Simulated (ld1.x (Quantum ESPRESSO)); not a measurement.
# An ultrasoft potential for rubidium, from input to tests

Do these settings give a usable potential? It is generated, then checked for transferability, scattering, ghosts and hardness.

Method: ld1.x (Quantum ESPRESSO) 7.5, PBEsol, scalar-relativistic.

**1. The atom and the settings**

Typed settings, in words:

| Property | Result |
| --- | --- |
| element | rubidium (Rb, Z = 37) |
| type | ultrasoft |
| frozen core | [Ar] 3d10 |
| valence charge | 9 |
| reference configuration | 4s2 4p6 5s1 5p0 |
| partial waves | 4s (bound): rcut 1.90, rcutus 2.20 bohr; 5s (bound): rcut 1.90, rcutus 2.20 bohr; 4p (bound): rcut 2.35, rcutus 2.95 bohr; 5p (bound, empty): rcut 2.35, rcutus 2.95 bohr; 4d channel at 0.05 Ry: rcut 1.65, rcutus 2.20 bohr; 4d channel at 2 Ry: rcut 1.65, rcutus 2.20 bohr |
| local potential | all-electron potential smoothed inside 2.80 bohr (lloc = -1) |
| core correction | not asked for |
| augmentation charge | built from norm-conserving waves at rcut, not smoothed further |

The outer shells as boxes (Hund's rule for the drawing; the calculation is spin-unpolarised):

```
[Ar] core
3d [↑↓][↑↓][↑↓][↑↓][↑↓]
4s [↑↓]
4p [↑↓][↑↓][↑↓]
5s [↑ ]
5p [  ][  ][  ]
```

**2. The generation run**

Input file Rb.in:

```
 &input
   title='Rb', zed=37., rel=1, dft='PBESOL', iswitch=3,
   config='[Kr] 4d-2 5s1 5p0',
   nld=3, rlderiv=3.20, eminld=-4.0, emaxld=5.0, deld=0.02
 /
 &inputp
   pseudotype=3, tm=.true., lloc=-1, rcloc=2.80,
   nlcc=.false.,
   file_pseudopw='Rb.UPF', file_wfcaegen='ae.wfc', file_wfcncgen='nc.wfc', file_beta='beta', file_chi='chi', file_wfcusgen='us.wfc'
 /
6
4S  1  0   2.00   0.00  1.90  2.20  0.0
5S  2  0   1.00   0.00  1.90  2.20  0.0
4P  2  1   6.00   0.00  2.35  2.95  0.0
5P  3  1   0.00   0.00  2.35  2.95  0.0
4D  3  2  -2.00   0.05  1.65  2.20  0.0
4D  3  2  -2.00   2.00  1.65  2.20  0.0
 &test
   configts(1)='4s2 4p6 5s1 5p0'
 /
```

The run is started by

```bash
ld1.x < Rb.in > Rb.out
```

The output, Rb.out (without the banner and most projector matrices):

```text
     Program LD1 v.7.5
     --------------------------- All-electron run ----------------------------

     Rb
     scalar relativistic calculation

     atomic number is 37.00
     dft =PBESOL   lsd =0 sic =0 latt =0  beta=0.20 tr2=1.0E-14
     Exchange-correlation= PBESOL
                           (   1   4  10   8   0   0   0)
     mesh =1219 r(mesh) = 100.89517 a.u. xmin = -7.00 dx = 0.01250
     1 Ry =  13.60569312 eV, c = 137.03599908

     n l     nl                  e(Ry)          e(Ha)          e(eV)
     1 0     1S 1( 2.00)     -1104.1761      -552.0880    -15023.0808
     2 0     2S 1( 2.00)      -147.5052       -73.7526     -2006.9111
     2 1     2P 1( 6.00)      -130.7933       -65.3966     -1779.5330
     3 0     3S 1( 2.00)       -21.8699       -10.9349      -297.5545
     3 1     3P 1( 6.00)       -16.5117        -8.2559      -224.6534
     4 0     4S 1( 2.00)        -2.3450        -1.1725       -31.9055
     4 1     4P 1( 6.00)        -1.1744        -0.5872       -15.9783
     3 2     3D 1(10.00)        -7.6431        -3.8216      -103.9899
     5 0     5S 1( 1.00)        -0.1633        -0.0817        -2.2222
     5 1     5P 1( 0.00)        -0.0542        -0.0271        -0.7372

     final scf error:  4.3E-15 reached in  36 iterations

     Etot =   -5958.688803 Ry,   -2979.344401 Ha,  -81072.091263 eV

     Ekin =    6102.143160 Ry,    3051.071580 Ha,   83023.887221 eV
     Encl =  -14364.473601 Ry,   -7182.236801 Ha, -195438.619689 eV
     Eh   =    2501.207354 Ry,    1250.603677 Ha,   34030.659694 eV
     Exc  =    -197.565715 Ry,     -98.782857 Ha,   -2688.018490 eV

     normalization and overlap integrals

     s(1S/1S) =  1.000000  <r> =   0.0403  <r2> =    0.0022  r(max) =   0.0264
     s(2S/2S) =  1.000000  <r> =   0.1779  <r2> =    0.0373  r(max) =   0.1498
     s(2P/2P) =  1.000000  <r> =   0.1552  <r2> =    0.0294  r(max) =   0.1196
     s(3S/3S) =  1.000000  <r> =   0.5110  <r2> =    0.2999  r(max) =   0.4500
     s(3P/3P) =  1.000000  <r> =   0.5191  <r2> =    0.3150  r(max) =   0.4444
     s(4S/4S) =  1.000000  <r> =   1.4551  <r2> =    2.4163  r(max) =   1.2543
     s(4P/4P) =  1.000000  <r> =   1.7257  <r2> =    3.4616  r(max) =   1.4213
     s(3D/3D) =  1.000000  <r> =   0.5255  <r2> =    0.3385  r(max) =   0.3922
     s(5S/5S) =  1.000000  <r> =   5.2495  <r2> =   31.6614  r(max) =   4.4330
     s(5P/5P) =  1.000000  <r> =   7.5310  <r2> =   65.6566  r(max) =   6.1354

     ------------------------ End of All-electron run ------------------------

     --------------------- Generating US pseudopotential ---------------------

      Generating local potential from pseudized AE potential:
      Matching radius rcloc =   2.8000

      Local pseudo, rcloc= 2.827 Estimated cut-off energy=     3.13 Ry

      Wfc   4S  rcut= 1.895  Using Troullier-Martins method
      Wfc-us  4S rcutus= 2.201  Estimated cut-off energy=    11.00 Ry

      Wfc   5S  rcut= 1.895  Using Troullier-Martins method
      Wfc-us  5S rcutus= 2.201  Estimated cut-off energy=    21.79 Ry

      Wfc   4P  rcut= 2.373  Using Troullier-Martins method
      Wfc-us  4P rcutus= 2.972  Estimated cut-off energy=     9.65 Ry

      Wfc   5P  rcut= 2.373  Using Troullier-Martins method
      Wfc-us  5P rcutus= 2.972  Estimated cut-off energy=    18.10 Ry

      Wfc   4D  rcut= 1.631  Using Troullier-Martins method
      Wfc-us  4D rcutus= 2.201  Estimated cut-off energy=    22.45 Ry

      Wfc   4D  rcut= 1.631  Using Troullier-Martins method
      Wfc-us  4D rcutus= 2.201  Estimated cut-off energy=    29.11 Ry

     ------------------- End of pseudopotential generation -------------------

     [... the all-electron block is printed once more ...]


     Computing logarithmic derivative in   3.18309
     Computing logarithmic derivative in   3.18309
     Computing the partial wave expansion
     R is outside the sphere for l=    0 j= 0.00
     R is outside the sphere for l=    0 j= 0.00
     R is outside the sphere for l=    1 j= 0.00
     R is outside the sphere for l=    1 j= 0.00
     R is outside the sphere for l=    2 j= 0.00
     R is outside the sphere for l=    2 j= 0.00

     ---------------------- Testing the pseudopotential ----------------------

     Rb
     scalar relativistic calculation

     atomic number is 37.00   valence charge is  9.00
     dft =PBESOL   lsd =0 sic =0 latt =0  beta=0.20 tr2=1.0E-14
     mesh =1219 r(mesh) = 100.89517 xmin = -7.00 dx = 0.01250

     n l     nl             e AE (Ry)        e PS (Ry)    De AE-PS (Ry)
     1 0     4S   1( 2.00)       -2.34501       -2.38921        0.04420  !
     2 1     4P   1( 6.00)       -1.17438       -1.21672        0.04233  !
     2 0     5S   1( 1.00)       -0.16333       -0.14726       -0.01607  !
     3 1     5P   1( 0.00)       -0.05418       -0.05975        0.00557  !

     eps = 5.8E-15  iter = 39

     Etot =   -5958.688803 Ry,   -2979.344401 Ha,  -81072.091263 eV
     Etotps =   -48.417622 Ry,     -24.208811 Ha,    -658.755309 eV

     Ekin =      10.443674 Ry,       5.221837 Ha,     142.093423 eV
     Encl =     -88.479876 Ry,     -44.239938 Ha,   -1203.830038 eV
     Ehrt =      38.358002 Ry,      19.179001 Ha,     521.887206 eV
     Ecxc =      -7.152997 Ry,      -3.576498 Ha,     -97.321477 eV
     Epseu=      -1.586426 Ry,      -0.793213 Ha,     -21.584423 eV

     ---------------------- End of pseudopotential test ----------------------
```

It took 1 s on 1 thread, shared host. (Generation and the later configuration tests together.)

All-electron and pseudo partial waves u(r) = r·R(r), from the program's wave files:

```csv
r (bohr),5s AE,5s PS,4p AE,4p PS
0.148,-0.0634,-0.0990,0.1427,0.0127
0.295,0.0877,-0.1877,-0.3295,0.0494
0.443,0.1026,-0.2591,-0.3671,0.1076
0.590,0.0108,-0.3066,-0.1105,0.1818
0.738,-0.0929,-0.3281,0.2075,0.2671
0.885,-0.1649,-0.3239,0.4752,0.3558
1.033,-0.1973,-0.2971,0.6660,0.4421
1.180,-0.1950,-0.2531,0.7806,0.5189
1.328,-0.1667,-0.1971,0.8338,0.5819
1.475,-0.1216,-0.1352,0.8410,0.6265
1.623,-0.0663,-0.0709,0.8163,0.6514
1.770,-0.0071,-0.0079,0.7716,0.6560
1.918,0.0529,0.0531,0.7150,0.6419
2.065,0.1105,0.1106,0.6532,0.6119
2.213,0.1647,0.1647,0.5895,0.5697
2.360,0.2140,0.2140,0.5277,0.5201
2.508,0.2585,0.2585,0.4687,0.4668
2.655,0.2977,0.2977,0.4143,0.4142
2.802,0.3319,0.3319,0.3646,0.3646
2.950,0.3616,0.3616,0.3193,0.3193
3.098,0.3869,0.3869,0.2788,0.2788
3.245,0.4080,0.4080,0.2431,0.2431
3.393,0.4256,0.4256,0.2114,0.2114
3.540,0.4399,0.4399,0.1836,0.1836
3.688,0.4514,0.4514,0.1592,0.1592
3.835,0.4602,0.4602,0.1381,0.1381
```

**3. Testing the new file in other configurations**

Input file Rb.test.in:

```
 &input
   title='Rb', zed=37., rel=1, dft='PBESOL', iswitch=2,
   config='[Kr] 4d-2 5s1 5p0'
 /
 &test
   file_pseudo='Rb.UPF', nconf=6,
   configts(1)='4s2 4p6 5s1 5p0',
   configts(2)='4s2 4p6 5s0 5p0',
   configts(3)='4s2 4p6 5s0.5 5p0',
   configts(4)='4s2 4p6 5s0 5p1',
   configts(5)='4s2 4p5 5s1 5p0',
   configts(6)='4s1 4p6 5s1 5p0'
 /
```

The run is started by

```bash
ld1.x < Rb.test.in > Rb.test.out
```

Rb.test.out, the pseudopotential blocks:

```text
     ---------------------- Testing the pseudopotential ----------------------

     Rb
     scalar relativistic calculation

     atomic number is 37.00   valence charge is  9.00
     dft =PBESOL   lsd =0 sic =0 latt =0  beta=0.20 tr2=1.0E-14
     mesh =1219 r(mesh) = 100.89517 xmin = -7.00 dx = 0.01250

     n l     nl             e AE (Ry)        e PS (Ry)    De AE-PS (Ry)
     1 0     4S   1( 2.00)       -2.34501       -2.38921        0.04420  !
     2 1     4P   1( 6.00)       -1.17438       -1.21672        0.04233  !
     2 0     5S   1( 1.00)       -0.16333       -0.14726       -0.01607  !
     3 1     5P   1( 0.00)       -0.05418       -0.05975        0.00557  !

     eps = 3.1E-15  iter = 36

     Etot =   -5958.688803 Ry,   -2979.344401 Ha,  -81072.091264 eV
     Etotps =   -48.417622 Ry,     -24.208811 Ha,    -658.755310 eV

     Ekin =      10.443674 Ry,       5.221837 Ha,     142.093422 eV
     Encl =     -88.479876 Ry,     -44.239938 Ha,   -1203.830038 eV
     Ehrt =      38.358002 Ry,      19.179001 Ha,     521.887206 eV
     Ecxc =      -7.152997 Ry,      -3.576498 Ha,     -97.321477 eV
     Epseu=      -1.586426 Ry,      -0.793213 Ha,     -21.584423 eV

     ---------------------- End of pseudopotential test ----------------------
```

5 tests gave no usable energy difference (4s2 4p6 5s0 5p0; 4s2 4p6 5s0.5 5p0; 4s2 4p6 5s0 5p1; 4s2 4p5 5s1 5p0; others); the test run stopped with "negative rho".

**4. Logarithmic derivatives**

Taken from the files of the generation run. The phase is arctan(r·u′/u) with u = r·R, unwrapped, with energies in Ry. A pole is an energy at which the radial function vanishes at the test radius. The pseudo phase is shifted by a multiple of π to meet the all-electron one at the reference energy. Levels narrower than the energy grid can be missing from the poles. n/a: a narrow level or a reset projector energy made the automatic matching unsafe. Left out: d, where the overlap operator is not positive , so their phases aren't trusted. The last column is the largest difference on the grid between −1 and +1 Ry.

```tsv
channel	radius (bohr)	reference (Ry)	poles AE	poles PS	window around the reference with phases within 0.05 rad (Ry)	largest difference near zero (rad)
s	3.18	-0.16	-2.29, 2.32	-2.34, 4.65	not even at the reference energy	1.300
p	3.18	-0.05	-1.02, 3.27	-1.05	n/a	n/a
```

Phases (rad) along the scan:

```csv
E (Ry),p AE,p PS,s AE,s PS
-4.00,1.403,1.410,1.395,1.396
-3.52,1.389,1.399,1.378,1.379
-3.04,1.371,1.384,1.349,1.350
-2.56,1.345,1.363,1.235,1.200
-2.08,1.300,1.324,-1.732,-1.737
-1.60,1.163,1.193,-1.812,-1.802
-1.12,-1.424,-1.495,-1.881,-1.856
-0.64,-1.759,-1.711,-1.997,-1.936
-0.16,-1.879,-1.771,-2.284,-2.033
0.32,-2.064,-4.956,-3.312,-2.334
0.80,-2.616,-5.010,-4.261,-3.115
1.28,-3.915,-5.082,-4.525,-4.009
1.76,-4.407,-5.193,-4.637,-4.355
2.24,-4.569,-5.390,-4.703,-4.500
2.72,-4.651,-5.795,-4.754,-4.579
3.20,-4.706,-6.506,-4.801,-4.628
3.68,-4.750,-7.091,-4.856,-4.663
4.16,-4.792,-7.379,-4.938,-4.690
4.64,-4.842,-7.526,-5.104,-4.712
```

**5. Plane-wave convergence, by spherical Bessel functions**

A separate test, outside the generator: the pseudo-atom's Hamiltonian at the reference potential is diagonalised in spherical Bessel functions j_l(qr) that vanish at 20 bohr, with q² up to the cutoff.

Even at 400 Ry an occupied level stays 298 mRy from its reference, so no cutoffs are read; the levels have long settled, so the basis size isn't the cause: the level found isn't the valence state, or the test fails for this file. The overlap operator is not positive in d (lowest eigenvalue -3.543), so the test is not defined there. The ghost test is not conclusive.

**6. Results**

```
                                                quantity                        value
                                                 cutoffs               not determined
                                            bound ghosts               not determined
                       largest miss of a reference level                 601 meV (4s)
                                     configuration tests  no usable energy difference
largest phase difference near zero energy, channels read                    1.300 rad
         lowest eigenvalue of the overlap (Bessel basis)                   -3.543 (d)
```

What this shows: The overlap operator is not positive definite in d, so a plane-wave run would break down once the basis is large enough. Already in the reference configuration the 4s level is off by 601 meV. The test run broke off, so later configurations gave nothing; no test gave an energy difference. Even at 400 Ry an occupied level stays 298 mRy from its reference, so no cutoffs are read; the levels have long settled, so the basis size isn't the cause: the level found isn't the valence state, or the test fails for this file. Ghosts could not be judged. Near zero energy the largest phase difference among the channels read is 1.30 rad, in the s channel. These are tests on the free atom; a crystal test is still owed.
